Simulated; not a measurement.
# Alloy of InP and GaP (4 of 32 In sites exchanged), 64 atoms, part 2 of 2

PAW.

## Step 3: r²SCAN on the final geometry

File in.yaml:

```yaml
crystal:
  lattice:
    - [11.646401, 0.000000, 0.000000]
    - [0.000000, 11.646401, 0.000000]
    - [0.000000, 0.000000, 11.646401]
  atoms:
    - { symbol: Ga, position: [0.995157, 0.995397, 0.003845] }
    - { symbol: Ga, position: [0.753922, 0.754079, 0.003940] }
    - { symbol: Ga, position: [0.753725, 0.995446, 0.245249] }
    - { symbol: Ga, position: [0.995300, 0.753948, 0.245373] }
    - { symbol: In, position: [0.997315, 0.997602, 0.494533] }
    - { symbol: In, position: [0.998041, 0.505194, 0.002658] }
    - { symbol: In, position: [0.000060, 0.502563, 0.497815] }
    - { symbol: In, position: [0.504852, 0.998111, 0.002515] }
    - { symbol: In, position: [0.502309, 0.000097, 0.497822] }
    - { symbol: In, position: [0.502507, 0.502433, 0.000762] }
    - { symbol: In, position: [0.500679, 0.500816, 0.499871] }
    - { symbol: In, position: [0.247576, 0.247752, 0.000341] }
    - { symbol: In, position: [0.249621, 0.249756, 0.499612] }
    - { symbol: In, position: [0.245357, 0.752655, 0.002559] }
    - { symbol: In, position: [0.247692, 0.750709, 0.497648] }
    - { symbol: In, position: [0.752782, 0.245220, 0.002858] }
    - { symbol: In, position: [0.750497, 0.247922, 0.497605] }
    - { symbol: In, position: [0.752698, 0.752871, 0.495373] }
    - { symbol: In, position: [0.244545, 0.997443, 0.247218] }
    - { symbol: In, position: [0.247611, 0.000028, 0.752258] }
    - { symbol: In, position: [0.247865, 0.502524, 0.249909] }
    - { symbol: In, position: [0.249955, 0.500762, 0.750478] }
    - { symbol: In, position: [0.752634, 0.998187, 0.755007] }
    - { symbol: In, position: [0.752807, 0.505201, 0.247976] }
    - { symbol: In, position: [0.750734, 0.502508, 0.752508] }
    - { symbol: In, position: [0.997567, 0.244810, 0.247506] }
    - { symbol: In, position: [0.000050, 0.248000, 0.752355] }
    - { symbol: In, position: [0.997988, 0.752779, 0.755083] }
    - { symbol: In, position: [0.502270, 0.247845, 0.250077] }
    - { symbol: In, position: [0.500616, 0.249966, 0.750648] }
    - { symbol: In, position: [0.505145, 0.752788, 0.247951] }
    - { symbol: In, position: [0.502512, 0.750764, 0.752521] }
    - { symbol: P, position: [0.115832, 0.116124, 0.116781] }
    - { symbol: P, position: [0.122741, 0.122955, 0.622378] }
    - { symbol: P, position: [0.116808, 0.633530, 0.132441] }
    - { symbol: P, position: [0.123174, 0.627049, 0.627185] }
    - { symbol: P, position: [0.633162, 0.116914, 0.132350] }
    - { symbol: P, position: [0.626822, 0.123319, 0.627056] }
    - { symbol: P, position: [0.633345, 0.633442, 0.117976] }
    - { symbol: P, position: [0.626965, 0.627040, 0.622821] }
    - { symbol: P, position: [0.374779, 0.374839, 0.124930] }
    - { symbol: P, position: [0.374985, 0.375010, 0.624804] }
    - { symbol: P, position: [0.375040, 0.875111, 0.125053] }
    - { symbol: P, position: [0.374898, 0.875042, 0.624908] }
    - { symbol: P, position: [0.875072, 0.375170, 0.125046] }
    - { symbol: P, position: [0.874970, 0.374995, 0.624802] }
    - { symbol: P, position: [0.874435, 0.874689, 0.124621] }
    - { symbol: P, position: [0.875104, 0.875248, 0.625103] }
    - { symbol: P, position: [0.372293, 0.122841, 0.372789] }
    - { symbol: P, position: [0.377061, 0.123216, 0.876715] }
    - { symbol: P, position: [0.377111, 0.626981, 0.373142] }
    - { symbol: P, position: [0.372843, 0.626943, 0.876941] }
    - { symbol: P, position: [0.866770, 0.116178, 0.365906] }
    - { symbol: P, position: [0.882424, 0.117014, 0.883215] }
    - { symbol: P, position: [0.882397, 0.633534, 0.366891] }
    - { symbol: P, position: [0.867915, 0.633539, 0.883416] }
    - { symbol: P, position: [0.122798, 0.372612, 0.372783] }
    - { symbol: P, position: [0.123160, 0.377442, 0.876800] }
    - { symbol: P, position: [0.115927, 0.867065, 0.365993] }
    - { symbol: P, position: [0.116791, 0.882562, 0.883475] }
    - { symbol: P, position: [0.626810, 0.377378, 0.373017] }
    - { symbol: P, position: [0.626942, 0.372811, 0.876920] }
    - { symbol: P, position: [0.633326, 0.882542, 0.366835] }
    - { symbol: P, position: [0.633452, 0.868125, 0.883432] }
  symmetry: { detect: false }
kpoints:
  mp_grid: { grid: [1, 1, 1], shift: [0.25, 0.25, 0.25] }
hamiltonian:
  xc: r2scan
scf:
  occupations: { method: fermi_dirac, width: 0.01 }
output:
  forces: true
  eigenvalues: true
  populations: true
  eigenstates: { kpoints: [[0.25, 0.25, 0.25]], e_range: [-6.0, 6.0], localisation: true }
```

Command:

```sh
$ dft run in.yaml --threads 4 --pin off --max-ram 61750MiB --runs-dir r --events-out ev --progress --plain --backend cuda --devices 0, --max-vram 37GiB
```

Standard output:

```text
Pseudopotentials: kind: paw
Functional definition: r2SCAN
  parameter k0 = 0.174
  parameter k1 = 0.065
  parameter a1 = 4.9479
  exchange = r2scan_x(k0 = k0, k1 = k1, a1 = a1)
  correlation = r2scan_c
Crystal: 64 atoms, lattice volume = 1579.702 Å³
Basis set: ecut = 500 eV, 40099 PW (Γ), exchange–correlation on 360×360×360 points (64 copies of the dense FFT grid, shifted against one another)
Bands: 352, of which v1, the nominal top of the filled ones, is band 288 counted from 1 (287 counted from 0)
Symmetry: 1 space group operations
k-points: 1
Non-local potential: Ga, projectors of the file, l = 0: 2, l = 1: 2, l = 2: 3, l = 3: 1
Non-local potential: In, projectors of the file, l = 0: 2, l = 1: 2, l = 2: 2, l = 3: 2
Non-local potential: P, projectors of the file, l = 0: 2, l = 1: 2, l = 2: 2
PAW form: soft (Blöchl's): semilocal exchange-correlation on the pseudo side does not see the compensation charge
PAW frozen core: Ga, regenerated for the run's functional (the file was generated under x = pbe(κ = 0.804, μ = 0.2195149727645171), c = pbe(β = 0.06672455060314922))
PAW frozen core: In, regenerated for the run's functional (the file was generated under x = pbe(κ = 0.804, μ = 0.2195149727645171), c = pbe(β = 0.06672455060314922))
PAW frozen core: P, regenerated for the run's functional (the file was generated under x = pbe(κ = 0.804, μ = 0.2195149727645171), c = pbe(β = 0.06672455060314922))
PAW one-centre angular grid: Ga, 590 points (default); XC on 160 Gauss nodes
PAW one-centre angular grid: In, 590 points (default); XC on 289 of its mesh's 2783 points in the sphere
PAW one-centre angular grid: P, 302 points (default); XC on 160 Gauss nodes
Initial density: superposition of atomic densities (neutral atoms: chi_scale 0, normalization atom), corrected by the library's trained network
Initial wavefunctions: pseudopotential atomic-orbital guess
Functional: x = r2scan, c = r2scan; τ floored in thin density (d = 2e-4 eV/Å³)
SCF iter   1: F=—  HF=-196609.606216 eV  |F-HF|=—  |Δ(HF+E_count)|=         —  Δρ=7.00e-3  dr2=5.77e-1  dr2_τ=3.39e-1  ethr=1.77e-3  ⟨swp⟩=8.0  Hψ=1661  notcnv=0
preconditioner: auto → Resta (q_TF=auto, 2.306 Å⁻¹)  ε∞=3.5  [insulator: Δε(μ)=2.004 eV  Ē_g=14.105 eV  σ=0.010 eV  W_gap=1.00  n_scr=340 (ndim 8)  ℏωp=22.4 eV  f_vac=0.019  D(μ)=0.00/eV (n_scr^D=0)  ε∞_Penn≈3.5]
SCF iter   2: F=—  HF=-196609.861694 eV  |F-HF|=—  |Δ(HF+E_count)|=   2.55e-1  Δρ=2.68e-3  dr2=7.31e-2  dr2_τ=2.90e-3  ethr=1.00e-4  ⟨swp⟩=3.0  Hψ=703  notcnv=0  defer=59
SCF iter   3: F=—  HF=-196609.866580 eV  |F-HF|=—  |Δ(HF+E_count)|=   4.89e-3  Δρ=1.24e-3  dr2=1.65e-2  dr2_τ=4.13e-4  ethr=1.27e-5  ⟨swp⟩=3.0  Hψ=589  notcnv=0  defer=59
SCF iter   4: F=—  HF=-196609.869461 eV  |F-HF|=—  |Δ(HF+E_count)|=   2.88e-3  Δρ=3.91e-4  dr2=2.63e-3  dr2_τ=6.76e-5  ethr=2.86e-6  ⟨swp⟩=2.0  Hψ=586  notcnv=0  defer=59
SCF iter   5: F=—  HF=-196609.871462 eV  |F-HF|=—  |Δ(HF+E_count)|=   2.00e-3  Δρ=7.97e-5  dr2=1.77e-4  dr2_τ=5.63e-6  ethr=4.56e-7  ⟨swp⟩=2.0  Hψ=585  notcnv=0  defer=59
SCF iter   6: F=—  HF=-196609.867014 eV  |F-HF|=—  |Δ(HF+E_count)|=   4.45e-3  Δρ=2.97e-5  dr2=4.26e-5  dr2_τ=6.47e-7  ethr=3.08e-8  ⟨swp⟩=4.0  Hψ=677  notcnv=0  defer=59
SCF iter   7: F=—  HF=-196609.868786 eV  |F-HF|=—  |Δ(HF+E_count)|=   1.77e-3  Δρ=7.36e-6  dr2=1.36e-6  dr2_τ=8.92e-8  ethr=7.40e-9  ⟨swp⟩=3.0  Hψ=578  notcnv=0  defer=59
SCF iter   8: F=—  HF=-196609.868786 eV  |F-HF|=—  |Δ(HF+E_count)|=   3.23e-7  Δρ=2.04e-6  dr2=1.37e-7  dr2_τ=4.77e-9  ethr=2.37e-10  ⟨swp⟩=2.0  Hψ=581  notcnv=0  defer=59
SCF iter   9: F=-196609.868786 eV  HF=-196609.868786 eV  |F-HF|=1.12e-8  |Δ(HF+E_count)|=   1.75e-8  Δρ=6.06e-7  dr2=1.66e-8  dr2_τ=5.26e-10  ethr=1.74e-11  ⟨swp⟩=12.0  Hψ=1798  notcnv=0
SCF 1 converged in 9 iterations: F = -196609.868786 eV  dr2 = 1.66e-8
NSCF: frozen V_eff on 1 k-points
SCF converged after 9 iterations
Free energy (F): -196609.868786 eV
Harris-Foulkes:  -196609.868786 eV  (|F-HF|=1.12e-8)
Internal energy: -196609.868786 eV  (E = F + TS)
E sigma→0 (E₀):  -196609.868786 eV
Fermi energy:    7.615542 eV
--- Per-component energies (eV) ---
  E_band       = -2029.029291
  E_kinetic    = 9510.253379
  E_local      = -48339.141379  (includes V_loc(G=0)·N_el)
  E_nonlocal   = 13087.042637
  E_hartree    = 19729.508925
  E_xc         = -7735.165028
  E_vxc        = -5292.782664  (∫ρ·V_xc dr)
  E_paw        = -143640.179438  (= ΣΔE_a)
  E_vpaw       = -10763.600038  (= ΣTr[D̂ρ^β])
  E_aug_tail   = 0.000062  (compensation charges beyond the density's cutoff)
  E_vtau       = 310.178114  (kinetic-family band-sum trace: ∫τ·v_τ [+ j·A + Jᵃ·Aᵃ] dr)
  E_ewald      = -39243.703999
  E_core_change = 21.516055  (= ΣΔE_core)
  E_smearing   = -0.000000  (= −TS)
  E_closure    = 0.000000  (closes the sum)
  Σ components = -196609.868786   (vs F -196609.868786, Δ=0.00e0)
--- Forces (eV/Å), atoms counted from 1 ---
  atom   1  Ga     0.01074535     0.01654954    -0.00705620
  atom   2  Ga    -0.01255027    -0.01277793    -0.00286304
  atom   3  Ga    -0.00772019     0.01622958     0.01564697
  atom   4  Ga     0.01009834    -0.00003266     0.01052275
  atom   5  In     0.00324500     0.00751338     0.00650940
  atom   6  In    -0.00871033     0.00080351     0.00443865
  atom   7  In    -0.00068112     0.00168262    -0.00075086
  atom   8  In     0.00403631    -0.00489687     0.00715699
  atom   9  In     0.00268807     0.00498414    -0.00508424
  atom  10  In     0.00052304     0.00200132    -0.00505638
  atom  11  In    -0.00131431    -0.00000267    -0.00401745
  atom  12  In    -0.00069136    -0.00058038     0.00539382
  atom  13  In     0.00189495     0.00451755     0.00161442
  atom  14  In    -0.00535755     0.00957481     0.00956499
  atom  15  In    -0.00280379    -0.00112398    -0.00158002
  atom  16  In    -0.00914940     0.01126388    -0.01231856
  atom  17  In    -0.00533497    -0.00309917    -0.00317513
  atom  18  In    -0.00099974     0.00236604    -0.00219540
  atom  19  In     0.00179702     0.01297089     0.01019808
  atom  20  In     0.00484697     0.00469224     0.00613390
  atom  21  In    -0.00519963    -0.00096009     0.00491353
  atom  22  In     0.00213886    -0.00101082     0.00258833
  atom  23  In    -0.00207553    -0.00159800    -0.00467183
  atom  24  In    -0.00632940    -0.00172400    -0.00196087
  atom  25  In    -0.00548572     0.00523170     0.00213390
  atom  26  In    -0.00998410     0.00161661    -0.00224912
  atom  27  In     0.00169867     0.00178370     0.00048660
  atom  28  In    -0.00117130     0.00501545     0.00138638
  atom  29  In     0.00363386     0.00196488     0.00081382
  atom  30  In     0.00067239     0.00163623    -0.00513917
  atom  31  In    -0.01158272    -0.00220164     0.00494779
  atom  32  In     0.00499166     0.00051521     0.00523061
  atom  33  P     -0.01334425    -0.02355428    -0.00985145
  atom  34  P     -0.00406357    -0.00360704    -0.00971237
  atom  35  P     -0.02252614     0.01845843     0.00986253
  atom  36  P     -0.00078434    -0.00233041     0.00036954
  atom  37  P      0.02384503    -0.02978050     0.01743391
  atom  38  P     -0.00102339    -0.00180263     0.00714089
  atom  39  P      0.03299900     0.02666641    -0.02491819
  atom  40  P      0.00104636    -0.00140034     0.00137536
  atom  41  P     -0.00232329    -0.00074042    -0.00182409
  atom  42  P     -0.00491891    -0.00315800     0.00265251
  atom  43  P      0.00318197    -0.00538326    -0.00997362
  atom  44  P     -0.00635377    -0.00084474    -0.00128164
  atom  45  P      0.00811857     0.00011669     0.00040813
  atom  46  P      0.00311156    -0.00013320    -0.00057072
  atom  47  P      0.00894091    -0.00186394    -0.00129811
  atom  48  P     -0.00285892    -0.00353034    -0.00005022
  atom  49  P     -0.00672292    -0.00735047    -0.00531091
  atom  50  P     -0.00233724    -0.00094545    -0.00575967
  atom  51  P      0.01118962     0.00175133    -0.00378427
  atom  52  P      0.00354172    -0.00419731    -0.00460215
  atom  53  P     -0.00769778    -0.02252206    -0.02378804
  atom  54  P      0.01489879    -0.03145588     0.03172663
  atom  55  P      0.01551669     0.01932735    -0.02449733
  atom  56  P     -0.01585501     0.01982094     0.02252623
  atom  57  P      0.00623084    -0.00332967     0.00170603
  atom  58  P      0.00106601    -0.00309338    -0.00727598
  atom  59  P     -0.01905140    -0.01434728    -0.02405748
  atom  60  P     -0.02428291     0.00555505     0.01405439
  atom  61  P     -0.00104904    -0.00047725     0.00309829
  atom  62  P      0.00697828    -0.00412900     0.00841576
  atom  63  P      0.02302289     0.01381272    -0.02094135
  atom  64  P      0.01564497    -0.01843238     0.01717183
  max |Σ_I F_I| component: 9.39e-6 eV/Å
--- Band table (eV) ---
  k-point 0: bands = ["-8.3142", "-8.2904", "-8.2900", "-8.2859", "-8.2808", "-8.2805", "-8.2776", "-8.2775", "-8.2772", "-8.2314", "-8.2288", "-8.2283", "-8.1696", "-8.1691", "-8.1688", "-8.1635", "-8.1633", "-8.1602", "-8.1593", "-8.1591", "-8.1236", "-8.1175", "-8.1174", "-8.0983", "-8.0982", "-8.0970", "-8.0933", "-8.0930", "-8.0927", "-8.0821", "-8.0795", "-8.0793", "-8.0768", "-8.0766", "-8.0702", "-8.0655", "-8.0618", "-8.0617", "-8.0396", "-8.0214", "-8.0211", "-8.0101", "-8.0055", "-8.0003", "-8.0001", "-7.9943", "-7.9917", "-7.9915", "-7.9763", "-7.9763", "-7.9472", "-7.9204", "-7.9201", "-7.9131", "-7.9130", "-7.9106", "-7.9034", "-7.9033", "-7.9006", "-7.9000", "-7.8962", "-7.8962", "-7.8941", "-7.8939", "-7.8938", "-7.8902", "-7.8894", "-7.8892", "-7.8854", "-7.8853", "-7.8852", "-7.8840", "-7.8838", "-7.8829", "-7.8780", "-7.8777", "-7.8777", "-7.8737", "-7.8737", "-7.8723", "-7.8683", "-7.8658", "-7.8657", "-7.8621", "-7.8621", "-7.8590", "-7.8589", "-7.8579", "-7.8578", "-7.8526", "-7.8521", "-7.8518", "-7.8497", "-7.8449", "-7.8447", "-7.8428", "-7.8427", "-7.8396", "-7.8373", "-7.8370", "-7.8364", "-7.8312", "-7.8310", "-7.8284", "-7.8231", "-7.8203", "-7.8202", "-7.8145", "-7.8076", "-7.8075", "-7.8024", "-7.8023", "-7.8016", "-7.8007", "-7.7968", "-7.7966", "-7.7890", "-7.7882", "-7.7880", "-7.7862", "-7.7860", "-7.7851", "-7.7825", "-7.7824", "-7.7767", "-7.7765", "-7.7752", "-7.7742", "-7.7714", "-7.7711", "-7.7671", "-7.7656", "-7.7654", "-7.7652", "-7.7603", "-7.7594", "-7.7592", "-7.7584", "-7.7583", "-7.7573", "-7.7515", "-7.7513", "-7.7491", "-7.7482", "-7.7465", "-7.7463", "-7.7444", "-7.7443", "-7.7402", "-7.7401", "-7.7391", "-7.7387", "-7.7371", "-7.7369", "-7.7351", "-7.7306", "-7.7303", "-7.7267", "-7.7264", "-7.7234", "-5.1687", "-4.7377", "-4.6313", "-4.6310", "-4.2777", "-4.1994", "-4.1992", "-3.9382", "-3.8487", "-3.7908", "-3.7905", "-3.5867", "-3.5515", "-3.5514", "-3.4831", "-3.4830", "-3.4640", "-3.3947", "-3.3945", "-3.3817", "-3.1680", "-3.0812", "-3.0809", "-2.9901", "-2.9516", "-2.9515", "-2.8720", "-2.8718", "-2.8591", "-2.8534", "-2.8145", "-2.8143", "0.5959", "0.6071", "0.6075", "0.8861", "1.0491", "1.0497", "1.0798", "1.1550", "1.1556", "1.1602", "1.1646", "1.1650", "1.1681", "1.2038", "1.2043", "1.4966", "1.5524", "1.5921", "1.5933", "1.6746", "1.6753", "1.6757", "2.1712", "2.2817", "2.2820", "2.5511", "2.5915", "2.5923", "3.4315", "3.4319", "3.4660", "3.4837", "3.4842", "3.5135", "3.5586", "3.5773", "3.5782", "3.7188", "3.7333", "3.7339", "3.9652", "3.9658", "3.9693", "4.0365", "4.0367", "4.1193", "4.1197", "4.1217", "4.2007", "4.3511", "4.3516", "4.3637", "4.4324", "4.4328", "4.4606", "4.4891", "4.4896", "4.5176", "4.6101", "4.6653", "4.6659", "4.8389", "4.8916", "4.8920", "4.9439", "4.9484", "4.9491", "4.9853", "5.0377", "5.0379", "5.1552", "5.1559", "5.1794", "5.2234", "5.2504", "5.2506", "5.2941", "5.2943", "5.2989", "5.3232", "5.5023", "5.5030", "5.5167", "5.7229", "5.7239", "5.7907", "5.8359", "5.8426", "5.8430", "5.8965", "5.8979", "6.1401", "6.1407", "6.2013", "6.5811", "6.5821", "8.6425", "8.8544", "9.0621", "9.0634", "9.0643", "9.3441", "9.3452", "9.4182", "9.5172", "9.5505", "9.5513", "9.5960", "9.6373", "9.6382", "9.7353", "9.7809", "9.7813", "9.8479", "9.8873", "9.8879", "9.9620", "9.9626", "9.9681", "10.0862", "10.0869", "10.1397", "10.2343", "10.2621", "10.2633", "10.3190", "10.3465", "10.3466", "10.3934", "10.3942", "10.4214", "10.4691", "10.4697", "10.5063", "10.6674", "10.7423", "10.7426", "11.2647", "11.2764", "11.2768", "11.2805", "11.3259", "11.3263", "11.3763", "11.4508", "11.4519", "11.4811", "11.4813", "11.4909", "11.5071", "11.5197", "11.5204", "11.6323", "11.6327", "11.6604", "11.8828", "11.8841", "11.9388", "11.9466", "11.9471"]
--- Löwdin populations: 64 sites ---
  site symbol       q [e]
     0     Ga     12.9053
     1     Ga     12.9057
     2     Ga     12.9053
     3     Ga     12.9053
     4     In     12.6613
     5     In     12.6595
     6     In     12.6551
     7     In     12.6595
     8     In     12.6551
     9     In     12.6549
    10     In     12.6611
    11     In     12.6552
    12     In     12.6627
    13     In     12.6590
    14     In     12.6553
    15     In     12.6589
    16     In     12.6553
    17     In     12.6589
    18     In     12.6613
    19     In     12.6551
    20     In     12.6551
    21     In     12.6610
    22     In     12.6595
    23     In     12.6595
    24     In     12.6549
    25     In     12.6615
    26     In     12.6551
    27     In     12.6595
    28     In     12.6551
    29     In     12.6611
    30     In     12.6595
    31     In     12.6549
    32      P      5.2288
    33      P      5.2961
    34      P      5.2289
    35      P      5.2971
    36      P      5.2289
    37      P      5.2972
    38      P      5.2296
    39      P      5.2984
    40      P      5.2949
    41      P      5.2984
    42      P      5.2993
    43      P      5.2949
    44      P      5.2993
    45      P      5.2949
    46      P      5.0408
    47      P      5.2993
    48      P      5.2962
    49      P      5.2971
    50      P      5.2972
    51      P      5.2983
    52      P      5.2289
    53      P      5.2290
    54      P      5.2288
    55      P      5.2295
    56      P      5.2961
    57      P      5.2971
    58      P      5.2287
    59      P      5.2289
    60      P      5.2972
    61      P      5.2985
    62      P      5.2289
    63      P      5.2295
  spilling = 0.002634 (of n_electrons = 576.000000)
```

Wall time 20 s (1 × NVIDIA H100 80GB HBM3 with 4 threads of AMD EPYC 7R13, shared host); peak host memory 3.8 GiB.

Spacing of the frontier levels at the single k point (¼, ¼, ¼): 2.06 eV (6.582 to 8.643 eV). This point lies off Γ, so the spacing can exceed the gap by much.

Frontier states and how far they spread:

```tsv
level (eV)	spin	filling	atoms sharing it	main element	its share	largest atom
-0.38	both	2.00	40.7	P	0.76	–
0.00	both	2.00	46.3	P	0.79	–
0.00	both	2.00	46.3	P	0.79	–
2.06	both	0.00	45.6	P	0.48	–
2.27	both	0.00	46.3	P	0.50	–
2.48	both	0.00	52.9	P	0.45	–
2.48	both	0.00	54.6	P	0.45	–
2.48	both	0.00	55.2	In	0.48	–
```

The largest force by r²SCAN is only 0.05 eV/Å (on P39), so the positions lie close to this level's own in this cell.

## Step 4: What came out

What follows sums up all 2 parts. Changes of volume or cell count from the first structure of part 1.

```
             level        time  top filled to lowest empty (eV)
PBEsol, relaxation  33 s (GPU)                             1.60
            r²SCAN  20 s (GPU)                             2.06
```

```
     quantity                                                                         value
   relaxation                                              5 recorded steps, 1.63 eV gained
largest shift                                                                  0.22 Å (P59)
 relaxed cell  a = 11.646 Å, b = 11.646 Å, c = 11.646 Å, α = 90.00°, β = 90.00°, γ = 90.00°
   mean bonds                                                      Ga–P 2.399, In–P 2.540 Å
```

**In words.** The relaxation lowers the energy by 1.63 eV; the largest shift is 0.22 Å (P59), while the volume changes by -0.1 %. Part of this undoes the random shake of the start. The mean lengths of the listed bonds run from Ga–P 2.40 Å to In–P 2.54 Å. With one k point the spacing samples only the states that fold onto it, so it can exceed the gap over the zone.
